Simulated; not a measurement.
C₂H₆SeSi₂, SMILES C#C[SiH2][Se][SiH3], vertical energies of changing the electron count

With the Python package of the program (0.2.0).

`c2h6sesi2.xyz`
```text
11

C    -3.42550    0.36720    1.02960
C    -2.32910    0.32930    0.53070
Si   -0.67730    0.27160   -0.21980
Se    0.76710   -0.76020    1.21180
Si    2.47560   -0.48640   -0.27390
H    -4.38820    0.40040    1.46780
H    -0.21270    1.64130   -0.48510
H    -0.73980   -0.47980   -1.48220
H     3.70860   -1.05700    0.28820
H     2.67420    0.94710   -0.53510
H     2.14730   -1.17340   -1.53200
```

Interactive session:
```pycon
>>> import dft
>>> def energy_of(molecule, charge=0, unpaired=0):
...     calc = (
...         molecule.calculation()
...         .basis(gaussian="def2-SVPD")
...         .functional("r2scan")
...         .accuracy("medium")
...         .scf(lower_state_search="off")
...     )
...     if charge:
...         calc = calc.charge(charge)
...     if unpaired:
...         calc = calc.spin("collinear", total=unpaired)
...     return calc.run().report["free_energy_ev"]
...
>>> system = dft.Crystal.molecule_from_extxyz("c2h6sesi2.xyz")
>>> # delta-SCF style differences, no relaxation
>>> parent = energy_of(system, 0, 0)
>>> cation = energy_of(system, 1, 1)
>>> print(f"E(N)   = {parent:.5f} eV")
E(N)   = -83258.74765 eV
>>> print(f"E(N-1) = {cation:.5f} eV  (1 unpaired)")
E(N-1) = -83249.79515 eV  (1 unpaired)
>>> print(f"vertical ionisation energy {cation - parent:.3f} eV")
vertical ionisation energy 8.952 eV
>>> anion = energy_of(system, -1, 1)
>>> print(f"E(N+1) = {anion:.5f} eV  (1 unpaired)")
E(N+1) = -83258.25905 eV  (1 unpaired)
>>> print(f"vertical electron affinity {parent - anion:.3f} eV" + ("" if anion < parent else " (unbound in this basis)"))
vertical electron affinity -0.489 eV (unbound in this basis)
>>> print(f"fundamental gap IP - EA = {cation + anion - 2 * parent:.3f} eV")
fundamental gap IP - EA = 9.441 eV
```

At this unrelaxed geometry removing an electron costs 8.95 eV and an added one is unbound in this basis (by 0.49 eV).

Reading the output:
- These settings explore the input space; basis and method may be short of convergence.
- The geometry is a force-field or estimated start, not a minimum of this method, and the basis set is short of its limit. All parts are taken at fixed geometry, without zero-point energy. At an unrelaxed start these energies can be a whole eV from those at the minimum, and a small affinity can change sign.
- A negative electron affinity means that the anion is unbound here; its size hangs on the basis and tends to about zero as the basis grows, and so does its part in any gap built on it.
- Run time: 51 s on 1 thread of Arm Neoverse V2, with other jobs on the host, peak memory 0.33 GiB.
